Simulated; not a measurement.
**C2H3F2NO2: geometry optimisation**

Aim: relax C2H3F2NO2 at this level.

Program: an electronic-structure code. Level of theory: RKS r2SCAN-D4/def2-SVP. These are calculated values, not measurements.

## (1) Where the work starts

10 atoms, charge 0, spin multiplicity 1.

Atoms are counted from 1 here; the program's logs count them from 0.

Bond lengths: N1–C2 1.404 Å, N1–H8 1.025 Å, N1–H9 1.025 Å, C2–F3 1.380 Å, C2–F4 1.353 Å, C2–O5 1.409 Å, O5–C6 1.377 Å, C6–O7 1.199 Å, C6–H10 1.120 Å. Angles: C2–N1–H8 110.6°, C2–N1–H9 111.1°, H8–N1–H9 110.1°, N1–C2–F3 114.4°, N1–C2–F4 109.9°, N1–C2–O5 106.9°, F3–C2–F4 105.8°, F3–C2–O5 108.3°, F4–C2–O5 111.6°, C2–O5–C6 120.0°, O5–C6–O7 126.9°, O5–C6–H10 106.6°, O7–C6–H10 126.5°.

As a file:

```
atom     x (Å)     y (Å)     z (Å)
  N1  -0.71121  -0.99707   1.25110
  C2  -0.18990  -0.54132   0.03027
  F3   0.97827  -1.16445  -0.35765
  F4  -1.07888  -0.77210  -0.96392
  O5   0.07210   0.83483   0.18355
  C6   0.53984   1.56998  -0.88258
  O7   0.75477   1.17225  -1.99360
  H8  -0.86961  -2.00959   1.21954
  H9  -0.08744  -0.76226   2.02962
 H10   0.67515   2.61853  -0.51333
```

## (2) Relaxation

input.yaml

```yaml
crystal:
  periodic: [false, false, false]
  atoms:
    - { symbol: "N", position_ang: [-0.711211, -0.997071, 1.251104] }
    - { symbol: C, position_ang: [-0.189897, -0.541324, 0.030266] }
    - { symbol: F, position_ang: [0.978269, -1.164451, -0.35765] }
    - { symbol: F, position_ang: [-1.078882, -0.7721, -0.963917] }
    - { symbol: O, position_ang: [0.072101, 0.834834, 0.18355] }
    - { symbol: C, position_ang: [0.53984, 1.569982, -0.882578] }
    - { symbol: O, position_ang: [0.754772, 1.172248, -1.993598] }
    - { symbol: H, position_ang: [-0.869606, -2.00959, 1.219543] }
    - { symbol: H, position_ang: [-0.087438, -0.762255, 2.029615] }
    - { symbol: H, position_ang: [0.675152, 2.618527, -0.513334] }
basis:
  gaussian: { orbitals: def2-SVP }
hamiltonian:
  xc: r2scan
  dispersion: d4
output:
  forces: true
relax:
  f_tol: 0.003
  max_steps: 120
```

Run with:

```console
$ dft run input.yaml --threads 1 --pin off --max-ram 2560MiB --backend cpu --events-out ev --progress --plain --runs-dir out
```

Log:

```text
Warning: RAYON_NUM_THREADS=1 ignored (pool sized by the plan → 1); use --threads N
The last accepted step is kept in <dir> (removed where the run ends without a failure and the disk answers)
Engine: dft, x86_64-unknown-linux-gnu
Functional definition: r2SCAN
  parameter k0 = 0.174
  parameter k1 = 0.065
  parameter a1 = 4.9479
  exchange = r2scan_x(k0 = k0, k1 = k1, a1 = a1)
  correlation = r2scan_c
1244 factors; their error is unknown
mean field evaluation 1: about -13116.6058 eV, gradient 6.8e1 eV
mean field evaluation 2: about -13100.2291 eV, gradient 1.1e2 eV
mean field evaluation 4: about -13124.6544 eV, gradient 7.2e0 eV
mean field evaluation 8: about -13124.7546 eV, gradient 2.3e-1 eV
mean field evaluation 16: about -13124.6788 eV, gradient 5.4e-4 eV
mean field -13124.67880984 eV, -482.3230500347 hartree, gradient 4.5e-5 eV, S^2 0.000000; 0 other end points of the search recorded, 0 dependent functions left out
the calculation of the forces begins
reference -13124.67881690 eV, -482.3230502941 hartree; 28, 28 occupied and 85, 85 virtual orbitals, 1244 factors
relax step   1: F+E_penalty+E_count = -13124.72703497 eV  Δ(F+E_penalty+E_count) = +0.000e0 eV  max|allowed force component| = 8.221e-1 eV/Å  Δτ_max = 0.0000 Å  (30 SCF iters, accepted)
these checks for a lower state are left out or cut short: starts, cluster_reference, orbital_swaps, neighbouring_geometries, increment
1244 factors; their error is unknown
mean field -13124.69670734 eV, -482.3237077558 hartree, gradient 1.6e-5 eV, S^2 0.000000; 0 other end points of the search recorded, 0 dependent functions left out
the calculation of the forces begins
reference -13124.69671439 eV, -482.3237080148 hartree; 28, 28 occupied and 85, 85 virtual orbitals, 1244 factors
relax step   2: F+E_penalty+E_count = -13124.74504798 eV  Δ(F+E_penalty+E_count) = -1.801e-2 eV  max|allowed force component| = 1.622e-1 eV/Å  Δτ_max = 0.0235 Å  (32 SCF iters, accepted)
these checks for a lower state are left out or cut short: starts, cluster_reference, orbital_swaps, neighbouring_geometries, increment
1244 factors; their error is unknown
mean field evaluation 32: about -13124.6983 eV, gradient 1.6e-5 eV
mean field -13124.69826160 eV, -482.3237648736 hartree, gradient 1.6e-5 eV, S^2 0.000000; 0 other end points of the search recorded, 0 dependent functions left out
the calculation of the forces begins
reference -13124.69826864 eV, -482.3237651325 hartree; 28, 28 occupied and 85, 85 virtual orbitals, 1244 factors
relax step   3: F+E_penalty+E_count = -13124.74665056 eV  Δ(F+E_penalty+E_count) = -1.603e-3 eV  max|allowed force component| = 1.138e-1 eV/Å  Δτ_max = 0.0102 Å  (33 SCF iters, accepted)
these checks for a lower state are left out or cut short: starts, cluster_reference, orbital_swaps, neighbouring_geometries, increment
1244 factors; their error is unknown
mean field -13124.69829518 eV, -482.3237661077 hartree, gradient 1.7e-5 eV, S^2 0.000000; 0 other end points of the search recorded, 0 dependent functions left out
the calculation of the forces begins
reference -13124.69830222 eV, -482.3237663665 hartree; 28, 28 occupied and 85, 85 virtual orbitals, 1244 factors
relax step   4: F+E_penalty+E_count = -13124.74668382 eV  Δ(F+E_penalty+E_count) = -3.326e-5 eV  max|allowed force component| = 1.133e-1 eV/Å  Δτ_max = 0.0037 Å  (32 SCF iters, accepted)
these checks for a lower state are left out or cut short: starts, cluster_reference, orbital_swaps, neighbouring_geometries, increment
1244 factors; their error is unknown
mean field -13124.69494660 eV, -482.3236430498 hartree, gradient 1.7e-5 eV, S^2 0.000000; 0 other end points of the search recorded, 0 dependent functions left out
the calculation of the forces begins
reference -13124.69495364 eV, -482.3236433087 hartree; 28, 28 occupied and 85, 85 virtual orbitals, 1244 factors
relax step   5: F+E_penalty+E_count = -13124.74336526 eV  Δ(F+E_penalty+E_count) = +3.319e-3 eV  max|allowed force component| = 3.014e-1 eV/Å  Δτ_max = 0.0198 Å  (31 SCF iters, rejected (line search))
these checks for a lower state are left out or cut short: starts, cluster_reference, orbital_swaps, neighbouring_geometries, increment
1244 factors; their error is unknown
mean field -13124.69872209 eV, -482.3237817967 hartree, gradient 1.7e-5 eV, S^2 0.000000; 0 other end points of the search recorded, 0 dependent functions left out
the calculation of the forces begins
reference -13124.69872914 eV, -482.3237820556 hartree; 28, 28 occupied and 85, 85 virtual orbitals, 1244 factors
relax step   6: F+E_penalty+E_count = -13124.74711090 eV  Δ(F+E_penalty+E_count) = -4.271e-4 eV  max|allowed force component| = 3.645e-3 eV/Å  Δτ_max = 0.0051 Å  (32 SCF iters, accepted)
these checks for a lower state are left out or cut short: starts, cluster_reference, orbital_swaps, neighbouring_geometries, increment
1244 factors; their error is unknown
mean field -13124.69872365 eV, -482.3237818538 hartree, gradient 2.1e-5 eV, S^2 0.000000; 0 other end points of the search recorded, 0 dependent functions left out
the calculation of the forces begins
reference -13124.69873070 eV, -482.3237821128 hartree; 28, 28 occupied and 85, 85 virtual orbitals, 1244 factors
relax step   7: F+E_penalty+E_count = -13124.74711227 eV  Δ(F+E_penalty+E_count) = -1.371e-6 eV  max|allowed force component| = 4.769e-3 eV/Å  Δτ_max = 0.0014 Å  (23 SCF iters, accepted)
these checks for a lower state are left out or cut short: starts, cluster_reference, orbital_swaps, neighbouring_geometries, increment
1244 factors; their error is unknown
mean field evaluation 64: about -13124.6987 eV, gradient 2.3e-4 eV
mean field -13124.69872483 eV, -482.3237818972 hartree, gradient 2.2e-5 eV, S^2 0.000000; 0 other end points of the search recorded, 0 dependent functions left out
the calculation of the forces begins
reference -13124.69873188 eV, -482.3237821561 hartree; 28, 28 occupied and 85, 85 virtual orbitals, 1244 factors
relax step   8: F+E_penalty+E_count = -13124.74711321 eV  Δ(F+E_penalty+E_count) = -9.467e-7 eV  max|allowed force component| = 1.765e-3 eV/Å  Δτ_max = 0.0011 Å  (22 SCF iters, accepted)
1244 factors; their error is unknown
mean field -13124.69872483 eV, -482.3237818972 hartree, gradient 2.2e-5 eV, S^2 0.000000; 1 other end points of the search recorded, 0 dependent functions left out
the calculation of the forces begins
reference -13124.69873188 eV, -482.3237821561 hartree; 28, 28 occupied and 85, 85 virtual orbitals, 1244 factors
Total energy: -13124.74712026 eV, -482.3255603964 hartree
Atom 0 at    -0.705425    -0.996165     1.244449 Å, force    -0.000742    -0.000274     0.001293 eV/Å
Atom 1 at    -0.190338    -0.530102     0.033709 Å, force    -0.000183    -0.000136    -0.001765 eV/Å
Atom 2 at     0.972337    -1.140088    -0.353784 Å, force    -0.000126    -0.000867     0.000378 eV/Å
Atom 3 at    -1.070448    -0.756167    -0.955510 Å, force     0.001098     0.000377     0.000328 eV/Å
Atom 4 at     0.064863     0.836489     0.187712 Å, force    -0.000251     0.000967    -0.000144 eV/Å
Atom 5 at     0.535819     1.557628    -0.876196 Å, force    -0.000365    -0.000275     0.000043 eV/Å
Atom 6 at     0.749036     1.144881    -1.972896 Å, force    -0.000076     0.000584    -0.000185 eV/Å
Atom 7 at    -0.862321    -2.001064     1.201227 Å, force     0.000300     0.000426     0.000043 eV/Å
Atom 8 at    -0.085373    -0.768470     2.018183 Å, force     0.000265    -0.000356    -0.000076 eV/Å
Atom 9 at     0.674950     2.601858    -0.523894 Å, force     0.000080    -0.000446     0.000086 eV/Å
Dipole moment:     0.032804    -0.042413     0.685816 e Å
```

Run time: 2.2 min. Hardware: 1 thread of Intel Xeon at 2.50GHz (Skylake/Cascade Lake), shared host; peak memory 0.18 GiB.

Relaxation path: (the energy doesn't fall at every step)

| step | energy from step 1 (eV) | largest force component (eV/Å) |
| --- | --- | --- |
| 1 | 0.0000 | 0.8221 |
| 2 | -0.0180 | 0.1622 |
| 3 | -0.0196 | 0.1138 |
| 4 | -0.0196 | 0.1133 |
| 5 | -0.0163 | 0.3014 |
| 6 | -0.0201 | 0.0036 |
| 7 | -0.0201 | 0.0048 |
| 8 | -0.0201 | 0.0018 |

Bond lengths before and after, largest changes first:

```csv
bond,before (Å),after (Å),change (Å)
C2–F3,1.380,1.369,-0.011
C2–O5,1.409,1.399,-0.011
C2–F4,1.353,1.343,-0.010
C6–H10,1.120,1.111,-0.009
C6–O7,1.199,1.191,-0.008
O5–C6,1.377,1.369,-0.008
N1–C2,1.404,1.396,-0.008
N1–H9,1.025,1.017,-0.008
```

## (3) Summary of results

| quantity | value |
| --- | --- |
| energy gained | 0.0201 eV |
| root mean square move | 0.019 Å |
| dipole moment | 3.30 D |

Bond lengths: N1–C2 1.396 Å, N1–H8 1.018 Å, N1–H9 1.017 Å, C2–F3 1.369 Å, C2–F4 1.343 Å, C2–O5 1.399 Å, O5–C6 1.369 Å, C6–O7 1.191 Å, C6–H10 1.111 Å. Angles: C2–N1–H8 110.5°, C2–N1–H9 111.1°, H8–N1–H9 110.3°, N1–C2–F3 114.2°, N1–C2–F4 109.9°, N1–C2–O5 107.3°, F3–C2–F4 105.8°, F3–C2–O5 108.2°, F4–C2–O5 111.4°, C2–O5–C6 119.5°, O5–C6–O7 126.5°, O5–C6–H10 107.0°, O7–C6–H10 126.5°. No frequencies were computed here.
